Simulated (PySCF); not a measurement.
# C₃H₁₁BOSe, a solvent cluster: NMR shifts and interaction energy, part 3 of 4

PySCF 2.14.0. Atoms count from 0, parts from 1.

## (9) Counterpoise and decomposition: r2SCAN-D4/def2-SVP, 700 fs

The job: settings as JSON, then the geometry in Å.

```
{"job": {"kind": "inter", "xc": "r2SCAN", "basis": "def2-SVP", "disp": "d4"}, "charge": 0, "multiplicity": 1, "parts": [{"atoms": "0-13", "charge": 0, "multiplicity": 1}, {"atoms": "14-16", "charge": 0, "multiplicity": 1}]}
C     -0.709355     1.476570     1.234825
B     -0.607354     0.185897     0.388865
C     -1.552887    -0.043915    -0.917382
C      0.848965    -0.682323     0.236182
Se     2.298991     0.176452    -0.806344
H     -1.670848     1.803020     1.619663
H     -0.329340     2.287085     0.618081
H      0.007317     1.434331     1.988808
H     -1.302480     0.705645    -1.617518
H     -1.411086    -1.084314    -1.300860
H     -2.583833     0.058216    -0.742210
H      1.254620    -0.945389     1.206980
H      0.673548    -1.708889    -0.267755
H      1.477022     1.227819    -1.177917
O     -1.296962    -0.905867     1.453769
H     -2.018164    -0.501162     1.975634
H     -1.644103    -1.704126     0.995376
```

With the program's defaults for keys left out, this is: r2SCAN-D4/def2-SVP interaction energy, counterpoise and uncorrected, gas phase.

The log of the run:

```text
part 1, own basis, geometry of the cluster
coarse grid: 50304 points
cycle   1  E = -2545.5354383101  dE = -8.382e-01  |g| = 5.349e-01  |ddm| = 3.684e+00
cycle   2  E = -2545.4906429357  dE =  4.480e-02  |g| = 6.630e-01  |ddm| = 1.221e+00
cycle   3  E = -2545.6120232607  dE = -1.214e-01  |g| = 7.656e-02  |ddm| = 7.116e-01
cycle   4  E = -2545.6136370384  dE = -1.614e-03  |g| = 3.554e-02  |ddm| = 1.365e-01
cycle   5  E = -2545.6139692926  dE = -3.323e-04  |g| = 5.444e-03  |ddm| = 3.809e-02
cycle   6  E = -2545.6139768440  dE = -7.551e-06  |g| = 2.016e-03  |ddm| = 9.361e-03
final grid: 106256 points
cycle   7  E = -2545.6143880313  dE =  7.340e-07  |g| = 3.104e-03  |ddm| = 7.211e-03
cycle   8  E = -2545.6143838419  dE =  4.189e-06  |g| = 4.890e-03  |ddm| = 8.600e-03
cycle   9  E = -2545.6143906633  dE = -6.821e-06  |g| = 5.411e-04  |ddm| = 5.467e-03
cycle  10  E = -2545.6143907597  dE = -9.633e-08  |g| = 1.010e-04  |ddm| = 7.840e-04
cycle  11  E = -2545.6143907615  dE = -1.857e-09  |g| = 7.575e-06  |ddm| = 9.283e-05
cycle  12  E = -2545.6143907615  dE = -2.728e-12  |g| = 4.064e-06  |ddm| = 1.261e-05
converged SCF energy = -2545.6143907615

part 2, own basis, geometry of the cluster
coarse grid: 10128 points
cycle   1  E = -76.2233211065  dE =  1.283e-02  |g| = 7.052e-01  |ddm| = 1.380e+00
cycle   2  E = -76.0976247081  dE =  1.257e-01  |g| = 1.068e+00  |ddm| = 1.131e+00
cycle   3  E = -76.3158835700  dE = -2.183e-01  |g| = 2.734e-02  |ddm| = 7.392e-01
cycle   4  E = -76.3160360573  dE = -1.525e-04  |g| = 4.253e-03  |ddm| = 1.775e-02
cycle   5  E = -76.3160389447  dE = -2.887e-06  |g| = 7.476e-04  |ddm| = 2.463e-03
final grid: 21952 points
cycle   6  E = -76.3159547486  dE =  4.910e-07  |g| = 2.481e-03  |ddm| = 2.723e-03
cycle   7  E = -76.3159532006  dE =  1.548e-06  |g| = 3.829e-03  |ddm| = 3.855e-03
cycle   8  E = -76.3159558685  dE = -2.668e-06  |g| = 2.463e-06  |ddm| = 2.327e-03
cycle   9  E = -76.3159558685  dE = -1.478e-12  |g| = 1.018e-06  |ddm| = 4.376e-06
converged SCF energy = -76.3159558685

part 1, own basis, relaxed alone: E = -2545.6495959600 (as before)

part 2, own basis, relaxed alone: E = -76.3170278308 (as before)

cluster
final grid: 128208 points
cycle   1  E = -2621.9443712294  dE = -6.717e-02  |g| = 2.233e-01  |ddm| = 1.311e+00
cycle   2  E = -2621.9286717946  dE =  1.570e-02  |g| = 3.687e-01  |ddm| = 5.724e-01
cycle   3  E = -2621.9553315034  dE = -2.666e-02  |g| = 2.470e-02  |ddm| = 3.145e-01
cycle   4  E = -2621.9554301878  dE = -9.868e-05  |g| = 1.340e-02  |ddm| = 4.083e-02
cycle   5  E = -2621.9554786639  dE = -4.848e-05  |g| = 3.477e-03  |ddm| = 1.840e-02
cycle   6  E = -2621.9554817738  dE = -3.110e-06  |g| = 9.470e-04  |ddm| = 4.464e-03
cycle   7  E = -2621.9554820112  dE = -2.374e-07  |g| = 1.304e-04  |ddm| = 1.191e-03
cycle   8  E = -2621.9554820147  dE = -3.494e-09  |g| = 5.157e-05  |ddm| = 2.262e-04
cycle   9  E = -2621.9554820154  dE = -7.835e-10  |g| = 1.419e-05  |ddm| = 9.045e-05
converged SCF energy = -2621.9554820154

part 1 in the basis of the cluster
final grid: 128208 points
cycle   1  E = -2545.6150926897  dE = -7.123e-04  |g| = 1.725e-03  |ddm| = 2.974e-01
cycle   2  E = -2545.6150932949  dE = -6.052e-07  |g| = 1.180e-03  |ddm| = 6.922e-03
cycle   3  E = -2545.6150935630  dE = -2.681e-07  |g| = 7.418e-04  |ddm| = 2.567e-03
cycle   4  E = -2545.6150937213  dE = -1.582e-07  |g| = 2.312e-04  |ddm| = 1.034e-03
cycle   5  E = -2545.6150937354  dE = -1.415e-08  |g| = 3.870e-05  |ddm| = 2.618e-04
cycle   6  E = -2545.6150937359  dE = -4.538e-10  |g| = 1.038e-05  |ddm| = 6.096e-05
converged SCF energy = -2545.6150937359

part 2 in the basis of the cluster
final grid: 128208 points
cycle   1  E = -76.3263287956  dE = -1.037e-02  |g| = 5.283e-02  |ddm| = 1.065e+00
cycle   2  E = -76.3256039593  dE =  7.248e-04  |g| = 8.252e-02  |ddm| = 1.003e-01
cycle   3  E = -76.3268545707  dE = -1.251e-03  |g| = 3.443e-03  |ddm| = 8.150e-02
cycle   4  E = -76.3268568155  dE = -2.245e-06  |g| = 4.477e-04  |ddm| = 3.395e-03
cycle   5  E = -76.3268568518  dE = -3.623e-08  |g| = 2.372e-05  |ddm| = 6.444e-04
cycle   6  E = -76.3268568519  dE = -1.438e-10  |g| = 6.374e-06  |ddm| = 8.177e-05
converged SCF energy = -76.3268568519

Interaction energy (kcal/mol)
  counterpoise       -9.124
  uncorrected       -16.409
  dispersion part    -0.633
  deformation        22.772
  binding            13.647

Decomposition of the uncorrected value (kcal/mol)
  electrostatic     -67.482
  Pauli             100.829
  orbital           -49.122
  dispersion         -0.633

Charge of each part in the cluster: -0.157 0.157
```

It took 57 s on 1 thread of Arm Neoverse V1, shared host; peak memory 0.56 GiB.

Counterpoise interaction energy: -9.12 kcal/mol.

## (10) NMR shieldings: 850 fs

The job: settings as JSON, then the geometry in Å.

```
{"job": {"kind": "nmr", "xc": "PBE0", "basis": "pcSseg-1", "pop": false}, "charge": 0, "multiplicity": 1, "parts": [{"atoms": "0-13", "charge": 0, "multiplicity": 1}, {"atoms": "14-16", "charge": 0, "multiplicity": 1}]}
C     -1.133866     1.526259     1.237395
B     -0.796923     0.067386     0.678808
C     -1.512712    -0.119759    -0.705661
C      0.685752    -0.610817     0.785437
Se     1.947593     0.111985    -0.629602
H     -2.173469     1.741236     1.041011
H     -0.579355     2.343951     0.716766
H     -0.883145     1.765102     2.294190
H     -1.067542     0.445629    -1.536861
H     -1.417739    -1.142147    -0.954087
H     -2.578177     0.311532    -0.633952
H      1.158193    -0.599958     1.750918
H      0.472979    -1.699607     0.495538
H      2.698541    -1.171426    -0.869089
O     -1.826783    -0.848661     1.807901
H     -2.100705    -0.241659     2.447343
H     -2.451828    -1.004495     1.157055
```

Method: GIAO PBE0/pcSseg-1 NMR shielding, non-relativistic, gas phase.

The log of the run:

```text
coarse grid: 60424 points
cycle   1  E = -2621.6045355610  dE = -6.324e-01  |g| = 9.347e-01  |ddm| = 3.538e+00
cycle   2  E = -2621.5660038224  dE =  3.853e-02  |g| = 8.780e-01  |ddm| = 1.362e+00
cycle   3  E = -2621.7118401892  dE = -1.458e-01  |g| = 1.706e-01  |ddm| = 9.518e-01
cycle   4  E = -2621.7181050381  dE = -6.265e-03  |g| = 4.713e-02  |ddm| = 2.036e-01
cycle   5  E = -2621.7186546083  dE = -5.496e-04  |g| = 1.398e-02  |ddm| = 5.611e-02
cycle   6  E = -2621.7186958727  dE = -4.126e-05  |g| = 1.898e-03  |ddm| = 1.186e-02
cycle   7  E = -2621.7186963289  dE = -4.562e-07  |g| = 9.165e-04  |ddm| = 2.241e-03
final grid: 128208 points
cycle   8  E = -2621.7187834043  dE = -1.941e-08  |g| = 1.348e-03  |ddm| = 3.734e-03
cycle   9  E = -2621.7187829616  dE =  4.427e-07  |g| = 1.965e-03  |ddm| = 2.768e-03
cycle  10  E = -2621.7187838042  dE = -8.426e-07  |g| = 8.298e-05  |ddm| = 1.610e-03
cycle  11  E = -2621.7187838059  dE = -1.706e-09  |g| = 1.705e-05  |ddm| = 9.201e-05
cycle  12  E = -2621.7187838059  dE = -6.094e-11  |g| = 7.866e-06  |ddm| = 2.430e-05
converged SCF energy = -2621.7187838059

GIAO shielding tensors (ppm)
atom      isotropic    diamagn.    paramagn.     s11        s22        s33       span
  0 C      173.483     251.977     -78.494    162.707    165.163    192.580     29.873
  1 B       82.521     184.381    -101.860     59.044     62.429    126.091     67.047
  2 C      168.031     253.198     -85.167    143.160    169.278    191.655     48.496
  3 C      161.731     249.421     -87.690    140.252    165.589    179.352     39.100
  4 Se    1770.783    2999.312   -1228.529   1458.930   1593.858   2259.561    800.630
  5 H       32.054      33.022      -0.968     28.431     31.093     36.638      8.207
  6 H       30.495      31.151      -0.655     26.478     29.001     36.007      9.529
  7 H       31.237      31.240      -0.003     27.655     28.335     37.721     10.065
  8 H       29.681      31.223      -1.542     24.558     30.022     34.463      9.905
  9 H       31.825      33.147      -1.322     28.089     30.873     36.513      8.425
 10 H       30.574      31.100      -0.526     27.318     29.088     35.316      7.998
 11 H       29.665      31.379      -1.714     23.049     29.448     36.499     13.450
 12 H       28.756      30.640      -1.884     23.409     28.116     34.743     11.334
 13 H       28.685      29.270      -0.585     19.478     25.445     41.132     21.655
 14 O      280.945     387.949    -107.004    242.707    291.948    308.179     65.472
 15 H       30.558      31.959      -1.401     22.417     26.858     42.400     19.982
 16 H       29.907      32.196      -2.289     20.379     28.774     40.566     20.187
```

Wall time 32 s (1 thread of Arm Neoverse V1, shared host); peak memory 0.99 GiB.

In short: δ C3 25.2, C2 18.9, C0 13.4, B1 17.5, H13 3.03, H12 2.96 ppm.

## (11) Interaction energy: r2SCAN-D4/def2-SVP, 850 fs

Settings changed since step 10:

```diff
@@ -1,2 +1,2 @@
-{"job": {"kind": "nmr", "xc": "PBE0", "basis": "pcSseg-1", "pop": false}, "charge": 0, "multiplicity": 1, "parts": [{"atoms": "0-13", "charge": 0, "multiplicity": 1}, {"atoms": "14-16", "charge": 0, "multiplicity": 1}]}
+{"job": {"kind": "inter", "xc": "r2SCAN", "basis": "def2-SVP", "disp": "d4"}, "charge": 0, "multiplicity": 1, "parts": [{"atoms": "0-13", "charge": 0, "multiplicity": 1}, {"atoms": "14-16", "charge": 0, "multiplicity": 1}]}
 C     -1.133866     1.526259     1.237395
```

With the program's defaults for keys left out, this is: r2SCAN-D4/def2-SVP interaction energy, counterpoise and uncorrected, gas phase.

The log of the run:

```text
part 1, own basis, geometry of the cluster
coarse grid: 50304 points
cycle   1  E = -2545.5247562490  dE = -9.145e-01  |g| = 5.430e-01  |ddm| = 3.643e+00
cycle   2  E = -2545.4506748570  dE =  7.408e-02  |g| = 7.372e-01  |ddm| = 1.344e+00
cycle   3  E = -2545.6057256964  dE = -1.551e-01  |g| = 7.910e-02  |ddm| = 8.401e-01
cycle   4  E = -2545.6074127245  dE = -1.687e-03  |g| = 3.865e-02  |ddm| = 1.502e-01
cycle   5  E = -2545.6078343421  dE = -4.216e-04  |g| = 7.066e-03  |ddm| = 4.494e-02
cycle   6  E = -2545.6078463487  dE = -1.201e-05  |g| = 1.682e-03  |ddm| = 9.948e-03
cycle   7  E = -2545.6078471917  dE = -8.431e-07  |g| = 3.931e-04  |ddm| = 2.572e-03
final grid: 106256 points
cycle   8  E = -2545.6082386579  dE = -4.746e-07  |g| = 1.998e-03  |ddm| = 5.178e-03
cycle   9  E = -2545.6082377336  dE =  9.242e-07  |g| = 2.610e-03  |ddm| = 4.273e-03
cycle  10  E = -2545.6082393183  dE = -1.585e-06  |g| = 4.480e-04  |ddm| = 3.085e-03
cycle  11  E = -2545.6082393801  dE = -6.175e-08  |g| = 8.495e-05  |ddm| = 5.843e-04
cycle  12  E = -2545.6082393820  dE = -1.956e-09  |g| = 6.374e-06  |ddm| = 8.952e-05
cycle  13  E = -2545.6082393820  dE = -1.228e-11  |g| = 1.977e-06  |ddm| = 9.357e-06
converged SCF energy = -2545.6082393820

part 2, own basis, geometry of the cluster
coarse grid: 10128 points
cycle   1  E = -76.2193332488  dE =  8.159e-02  |g| = 7.169e-01  |ddm| = 1.445e+00
cycle   2  E = -76.1299029369  dE =  8.943e-02  |g| = 9.978e-01  |ddm| = 1.041e+00
cycle   3  E = -76.3112413342  dE = -1.813e-01  |g| = 2.273e-02  |ddm| = 6.478e-01
cycle   4  E = -76.3113386230  dE = -9.729e-05  |g| = 3.504e-03  |ddm| = 1.344e-02
cycle   5  E = -76.3113405327  dE = -1.910e-06  |g| = 5.157e-04  |ddm| = 1.829e-03
final grid: 21952 points
cycle   6  E = -76.3113172888  dE =  1.871e-07  |g| = 1.953e-03  |ddm| = 2.330e-03
cycle   7  E = -76.3113166251  dE =  6.637e-07  |g| = 2.755e-03  |ddm| = 2.808e-03
cycle   8  E = -76.3113179584  dE = -1.333e-06  |g| = 3.252e-06  |ddm| = 1.634e-03
cycle   9  E = -76.3113179584  dE = -1.819e-12  |g| = 1.237e-06  |ddm| = 3.959e-06
converged SCF energy = -76.3113179584

part 1, own basis, relaxed alone: E = -2545.6495959600 (as before)

part 2, own basis, relaxed alone: E = -76.3170278308 (as before)

cluster
final grid: 128208 points
cycle   1  E = -2621.9439988863  dE = -5.653e-02  |g| = 2.411e-01  |ddm| = 1.485e+00
cycle   2  E = -2621.9269540915  dE =  1.704e-02  |g| = 3.928e-01  |ddm| = 7.126e-01
cycle   3  E = -2621.9565343377  dE = -2.958e-02  |g| = 2.136e-02  |ddm| = 3.673e-01
cycle   4  E = -2621.9566023563  dE = -6.802e-05  |g| = 1.176e-02  |ddm| = 3.380e-02
cycle   5  E = -2621.9566375894  dE = -3.523e-05  |g| = 3.552e-03  |ddm| = 1.683e-02
cycle   6  E = -2621.9566409975  dE = -3.408e-06  |g| = 9.284e-04  |ddm| = 4.643e-03
cycle   7  E = -2621.9566412402  dE = -2.427e-07  |g| = 1.734e-04  |ddm| = 1.223e-03
cycle   8  E = -2621.9566412468  dE = -6.624e-09  |g| = 6.576e-05  |ddm| = 2.623e-04
cycle   9  E = -2621.9566412480  dE = -1.140e-09  |g| = 1.189e-05  |ddm| = 9.142e-05
cycle  10  E = -2621.9566412480  dE = -3.274e-11  |g| = 3.725e-06  |ddm| = 2.233e-05
converged SCF energy = -2621.9566412480

part 1 in the basis of the cluster
final grid: 128208 points
cycle   1  E = -2545.6089862032  dE = -7.471e-04  |g| = 2.187e-03  |ddm| = 2.947e-01
cycle   2  E = -2545.6089869457  dE = -7.425e-07  |g| = 1.756e-03  |ddm| = 7.467e-03
cycle   3  E = -2545.6089878133  dE = -8.676e-07  |g| = 7.190e-04  |ddm| = 3.696e-03
cycle   4  E = -2545.6089879483  dE = -1.350e-07  |g| = 3.492e-04  |ddm| = 1.229e-03
cycle   5  E = -2545.6089879803  dE = -3.204e-08  |g| = 6.403e-05  |ddm| = 4.150e-04
cycle   6  E = -2545.6089879815  dE = -1.182e-09  |g| = 1.591e-05  |ddm| = 8.753e-05
cycle   7  E = -2545.6089879816  dE = -4.775e-11  |g| = 2.868e-06  |ddm| = 1.820e-05
converged SCF energy = -2545.6089879816

part 2 in the basis of the cluster
final grid: 128208 points
cycle   1  E = -76.3222801301  dE = -1.096e-02  |g| = 5.602e-02  |ddm| = 1.166e+00
cycle   2  E = -76.3216729469  dE =  6.072e-04  |g| = 8.120e-02  |ddm| = 1.051e-01
cycle   3  E = -76.3228528510  dE = -1.180e-03  |g| = 3.568e-03  |ddm| = 8.986e-02
cycle   4  E = -76.3228551509  dE = -2.300e-06  |g| = 6.132e-04  |ddm| = 3.408e-03
cycle   5  E = -76.3228552197  dE = -6.875e-08  |g| = 3.362e-05  |ddm| = 9.281e-04
cycle   6  E = -76.3228552199  dE = -2.340e-10  |g| = 1.320e-05  |ddm| = 9.442e-05
converged SCF energy = -76.3228552199

Interaction energy (kcal/mol)
  counterpoise      -16.172
  uncorrected       -23.882
  dispersion part    -0.611
  deformation        29.555
  binding            13.383

Decomposition of the uncorrected value (kcal/mol)
  electrostatic     -50.406
  Pauli              70.540
  orbital           -43.405
  dispersion         -0.611

Charge of each part in the cluster: -0.144 0.144
```

Run time: 66 s. Hardware: 1 thread of Arm Neoverse V1, shared host; peak memory 0.55 GiB.

In short: -16.17 kcal/mol with counterpoise, basis-set superposition error 7.71.


## (12) NMR shieldings: 1000 fs

The job: settings as JSON, then the geometry in Å.

```
{"job": {"kind": "nmr", "xc": "PBE0", "basis": "pcSseg-1", "pop": false}, "charge": 0, "multiplicity": 1, "parts": [{"atoms": "0-13", "charge": 0, "multiplicity": 1}, {"atoms": "14-16", "charge": 0, "multiplicity": 1}]}
C     -1.028373     1.551296     1.045283
B     -0.748661     0.048855     0.602344
C     -1.563190    -0.544592    -0.680383
C      0.775630    -0.511129     0.889940
Se     2.186459     0.079801    -0.516000
H     -1.923833     1.991358     0.564364
H     -0.303262     2.392532     0.868793
H     -1.276577     1.583296     2.130832
H     -1.202763    -0.030533    -1.573314
H     -1.400318    -1.617675    -0.921706
H     -2.580360    -0.146587    -0.716282
H      1.360823    -0.210814     1.805792
H      0.807533    -1.598085     0.795798
H      1.445899     0.558502    -1.622556
O     -1.736906    -0.641849     2.014422
H     -2.513766    -0.149203     2.248132
H     -2.073040    -1.496662     1.832899
```

Method: GIAO PBE0/pcSseg-1 NMR shielding, non-relativistic, gas phase.

The log of the run:

```text
coarse grid: 60424 points
cycle   1  E = -2621.6108054657  dE = -7.946e-01  |g| = 9.253e-01  |ddm| = 3.481e+00
cycle   2  E = -2621.5679255631  dE =  4.288e-02  |g| = 8.965e-01  |ddm| = 1.225e+00
cycle   3  E = -2621.7118957121  dE = -1.440e-01  |g| = 1.899e-01  |ddm| = 8.619e-01
cycle   4  E = -2621.7191293219  dE = -7.234e-03  |g| = 4.961e-02  |ddm| = 2.002e-01
cycle   5  E = -2621.7197256444  dE = -5.963e-04  |g| = 1.457e-02  |ddm| = 5.265e-02
cycle   6  E = -2621.7197693889  dE = -4.374e-05  |g| = 2.592e-03  |ddm| = 1.216e-02
cycle   7  E = -2621.7197706321  dE = -1.243e-06  |g| = 1.095e-03  |ddm| = 2.984e-03
final grid: 128208 points
cycle   8  E = -2621.7198492740  dE =  2.977e-07  |g| = 1.638e-03  |ddm| = 3.065e-03
cycle   9  E = -2621.7198484210  dE =  8.530e-07  |g| = 2.467e-03  |ddm| = 3.509e-03
cycle  10  E = -2621.7198499458  dE = -1.525e-06  |g| = 1.431e-04  |ddm| = 2.135e-03
cycle  11  E = -2621.7198499499  dE = -4.045e-09  |g| = 1.955e-05  |ddm| = 1.145e-04
cycle  12  E = -2621.7198499500  dE = -7.640e-11  |g| = 4.541e-06  |ddm| = 2.083e-05
converged SCF energy = -2621.7198499500

GIAO shielding tensors (ppm)
atom      isotropic    diamagn.    paramagn.     s11        s22        s33       span
  0 C      176.477     247.258     -70.781    162.456    173.797    193.178     30.722
  1 B       74.503     181.408    -106.905     49.436     53.338    120.735     71.298
  2 C      177.234     253.288     -76.054    160.463    171.573    199.664     39.201
  3 C      156.851     248.570     -91.720    125.422    164.368    180.762     55.340
  4 Se    1850.258    2998.224   -1147.966   1548.059   1632.026   2370.690    822.631
  5 H       31.210      30.659       0.551     27.636     29.459     36.533      8.897
  6 H       29.924      29.368       0.556     25.096     28.863     35.814     10.718
  7 H       31.484      30.379       1.105     27.329     30.488     36.637      9.309
  8 H       31.183      33.032      -1.850     26.671     30.753     36.125      9.454
  9 H       30.698      30.980      -0.282     26.790     28.743     36.560      9.771
 10 H       31.312      31.339      -0.027     27.721     29.329     36.884      9.163
 11 H       28.691      29.660      -0.969     22.599     27.593     35.881     13.282
 12 H       28.963      31.183      -2.220     22.935     28.882     35.073     12.137
 13 H       30.600      32.406      -1.806     21.124     28.208     42.467     21.343
 14 O      271.494     384.462    -112.968    214.876    290.519    309.087     94.211
 15 H       30.347      30.512      -0.165     22.729     26.685     41.627     18.898
 16 H       30.853      30.344       0.509     22.608     26.358     43.594     20.986
```

Wall time 41 s (1 thread of Arm Neoverse V1, shared host); peak memory 0.97 GiB.

In short: δ C3 30.1, C0 10.4, C2 9.7, B1 25.6, H11 3.03, H12 2.75 ppm.

(Continued in part 4 of 4.)
